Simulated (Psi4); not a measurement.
# GeSiH6 (SMILES [SiH3][GeH3]) at CAM-B3LYP/cc-pVDZ

Aim: the energy change on altering one bond length of GeSiH6 at CAM-B3LYP/cc-pVDZ, from 2 runs. 

The results are computed with Psi4 1.11.

## 1. Starting point

The species is GeSiH6 (8 atoms), meant as a singlet with charge 0. SMILES: `[SiH3][GeH3]`. Geometry: relaxed at PBE0-D4/def2-TZVP.

Bond lengths: Si1–Ge2 2.378 Å, Si1–H3 1.487 Å, Si1–H4 1.487 Å, Si1–H5 1.487 Å, Ge2–H6 1.538 Å, Ge2–H7 1.538 Å, Ge2–H8 1.538 Å. Some angles: Si1–Ge2–H6 110.6°, Si1–Ge2–H7 110.6°, Si1–Ge2–H8 110.6°, Ge2–Si1–H3 110.1°, Ge2–Si1–H4 110.1°, Ge2–Si1–H5 110.1°, H6–Ge2–H7 108.3°, H6–Ge2–H8 108.3°, H7–Ge2–H8 108.3°, H3–Si1–H4 108.8°.

## 2. Energy and forces at CAM-B3LYP/cc-pVDZ

Contents of calc.in:

```
memory 2200 MB

molecule system {
  0 1
  Si    -0.516700     0.386500    -1.010200
  Ge     0.529700    -0.393800     0.977400
  H     -1.894900     0.857200    -0.710900
  H     -0.590800    -0.708400    -2.013300
  H      0.260800     1.514500    -1.587400
  H      0.619100     0.733600     2.019400
  H      1.954300    -0.890500     0.679100
  H     -0.269300    -1.556200     1.590100
  units angstrom
  symmetry c1
  no_reorient
  no_com
}

set basis cc-pVDZ
set puream true
set e_convergence 1e-09
set d_convergence 1e-08
set scf_type pk
set dft_radial_points 99
set dft_spherical_points 590

energy_value, wavefunction = gradient("cam-b3lyp", return_wfn=True)
print_variables()
```

Launch:

```sh
$ psi4 -i calc.in -o calc.out -n 1
```

calc.out, cut to the lines that bear on the results:

```text
[...]
  Running in c1 symmetry.
[...]
  Nuclear repulsion =  172.848354194366692
[...]
  Multiplicity = 1
[...]
  Nalpha       = 26
  Nbeta        = 26
[...]
    Number of basis functions: 75
[...]
   @RKS iter   1: -2369.40160580808060   -3.04909e+00   1.56557e-02 DIIS/ADIIS
[...]
   @RKS iter   9: -2370.16703129725920   -3.81988e-11   8.44705e-09 DIIS
[...]
    Orbital Energies [Eh]
    ---------------------
    Doubly Occupied:
       1A   -398.845633     2A    -66.212133     3A    -49.884208
       4A    -44.407727     5A    -44.407599     6A    -44.407599
       7A     -6.307326     8A     -5.362857     9A     -4.479361
      10A     -4.479361    11A     -4.479322    12A     -3.721470
      13A     -3.721179    14A     -3.721179    15A     -1.298698
      16A     -1.298698    17A     -1.297441    18A     -1.295901
      19A     -1.295900    20A     -0.658979    21A     -0.588203
      22A     -0.424367    23A     -0.424345    24A     -0.394054
      25A     -0.394031    26A     -0.348934
[...]
  @RKS Final Energy: -2370.16703129725920
   => Energetics <=
    Nuclear Repulsion Energy =            172.8483541943666921
    One-Electron Energy =               -3643.1768994057506461
    Two-Electron Energy =                1179.2311566447131099
    DFT Exchange-Correlation Energy =     -79.0696427305878586
    Empirical Dispersion Energy =           0.0000000000000000
    VV10 Nonlocal Energy =                  0.0000000000000000
    Total Energy =                      -2370.1670312972587453
[...]
 Multipole Moments:
 ------------------------------------------------------------------------------------
     Multipole            Electronic (a.u.)      Nuclear  (a.u.)        Total (a.u.)
 ------------------------------------------------------------------------------------
 L = 1.  Multiply by 2.5417464519 to convert [e a0] to [Debye]
 Dipole X            :        -18.5316058           18.5113792           -0.0202266
 Dipole Y            :         13.6971104          -13.6823730            0.0147374
 Dipole Z            :        -32.3733885           32.3351037           -0.0382847
 Magnitude           :                                                    0.0457387
[...]
  -Total Gradient:
     Atom            X                  Y                   Z
    ------   -----------------  -----------------  -----------------
       1       -0.000326530312     0.000320940969    -0.000766050075
       2       -0.000532664744     0.000391142460    -0.000918336765
       3        0.002168028165    -0.000749244130    -0.000439091652
       4        0.000123321934     0.001711502300     0.001586470375
       5       -0.001239267318    -0.001812928452     0.000957014147
       6       -0.000052492827    -0.000105456465    -0.000220613197
       7       -0.000188041131     0.000084102866    -0.000064566124
       8        0.000047209523     0.000160473646    -0.000136087480
[...]
```

Run time: 2.6 min. Hardware: 1 thread of Intel Xeon Platinum 8259CL at 2.50GHz (Skylake/Cascade Lake), shared host; peak memory 1.4 GiB.

## 3. The distorted shape: a single-point energy at CAM-B3LYP/cc-pVDZ

Contents of input.in:

```
memory 2200 MB

molecule {
  0 1
  Si    -0.905431    -0.177473    -0.721614
  Ge     0.140969    -0.957773     1.265986
  H     -2.283631     0.293227    -0.422314
  H     -0.979531    -1.272373    -1.724714
  H      0.260800     1.514500    -1.587400
  H      0.230369     0.169627     2.307986
  H      1.565569    -1.454473     0.967686
  H     -0.658031    -2.120173     1.878686
  symmetry c1
}

set basis cc-pVDZ
set puream true
set e_convergence 1e-09
set d_convergence 1e-08
set scf_type pk
set dft_radial_points 99
set dft_spherical_points 590

e_tot, wfn = energy("cam-b3lyp", return_wfn=True)
oeprop(wfn, "QUADRUPOLE", "MULLIKEN_CHARGES", "MAYER_INDICES", title="CAM-B3LYP")
print_variables()
```

Launch:

```sh
$ psi4 -n 1 input.in input.out
```

input.out, cut to the lines that bear on the results:

```text
[...]
  Running in c1 symmetry.
[...]
  Nuclear repulsion =  170.256902218182489
[...]
  Multiplicity = 1
[...]
  Nalpha       = 26
  Nbeta        = 26
[...]
    Number of basis functions: 75
[...]
   @RKS iter   1: -2369.31332255044526   -3.12031e+00   1.57132e-02 ADIIS/DIIS
[...]
   @RKS iter  11: -2370.09433732304979   -2.27374e-12   2.32878e-09 DIIS
[...]
  @RKS Final Energy: -2370.09433732304979
   => Energetics <=
    Nuclear Repulsion Energy =            170.2569022181824892
    One-Electron Energy =               -3637.4087069491324655
    Two-Electron Energy =                1176.0383277157125121
    DFT Exchange-Correlation Energy =     -78.9808603078122360
    Empirical Dispersion Energy =           0.0000000000000000
    VV10 Nonlocal Energy =                  0.0000000000000000
    Total Energy =                      -2370.0943373230497855
[...]
 Multipole Moments:
 ------------------------------------------------------------------------------------
     Multipole            Electronic (a.u.)      Nuclear  (a.u.)        Total (a.u.)
 ------------------------------------------------------------------------------------
 L = 1.  Multiply by 2.5417464519 to convert [e a0] to [Debye]
 Dipole X            :          3.4584083           -3.6688503           -0.2104419
 Dipole Y            :         -3.9281429            3.5680530           -0.3600899
 Dipole Z            :          8.1902419           -7.9682746            0.2219673
 Magnitude           :                                                    0.4724617
 L = 2.  Multiply by 1.3450342976 to convert [e a0^2] to [Debye ang]
 Quadrupole XX       :        -95.7935401           69.3886103          -26.4049298
 Quadrupole XY       :         31.7612684          -31.9846223           -0.2233539
[...]
  Mulliken Charges: (a.u.)
   Center  Symbol    Alpha    Beta     Spin     Total
       1    SI     6.91368  6.91368  0.00000  0.17263
       2    GE    15.91686 15.91686  0.00000  0.16629
       3     H     0.52089  0.52089  0.00000 -0.04178
       4     H     0.52087  0.52087  0.00000 -0.04174
       5     H     0.55678  0.55678  0.00000 -0.11356
       6     H     0.52289  0.52289  0.00000 -0.04578
       7     H     0.52292  0.52292  0.00000 -0.04585
       8     H     0.52511  0.52511  0.00000 -0.05022
   Total alpha = 26.00000, Total beta = 26.00000, Total charge = -0.00000
[...]
```

Run time: 48 s. Hardware: 1 thread of Intel Xeon Platinum 8259CL at 2.50GHz (Skylake/Cascade Lake), shared host; peak memory 1.4 GiB.

## 4. Summary of results

At CAM-B3LYP/cc-pVDZ:

| quantity | value |
| --- | --- |
| first shape: total energy | -2370.16703 Eh |
| first shape: dipole moment | 0.12 D |
| first shape: HOMO energy | -9.49 eV |
| first shape: LUMO energy | 1.69 eV |
| first shape: HOMO–LUMO gap | 11.19 eV |
| first shape: largest force on an atom | 0.123 eV/Å |
| distorted shape: total energy | -2370.09434 Eh |
| distorted shape: dipole moment | 1.20 D |
| distorted shape: HOMO energy | -9.01 eV |
| distorted shape: LUMO energy | -0.51 eV |
| distorted shape: HOMO–LUMO gap | 8.49 eV |
| energy change with the Si1–H5 bond stretched from 1.487 to 2.230 Å | 1.978 eV |

What this shows: With the Si1–H5 bond stretched from 1.487 to 2.230 Å the energy rises by 1.98 eV (191 kJ/mol). The first shape isn't relaxed at this level, so the change isn't measured from a minimum. With no_com the log's rotational constants are taken about the origin, not the centre of mass, so they aren't the molecule's. Mulliken charges (distorted shape) run from -0.11 on H5 to +0.17 on Si1; they depend strongly on the basis.
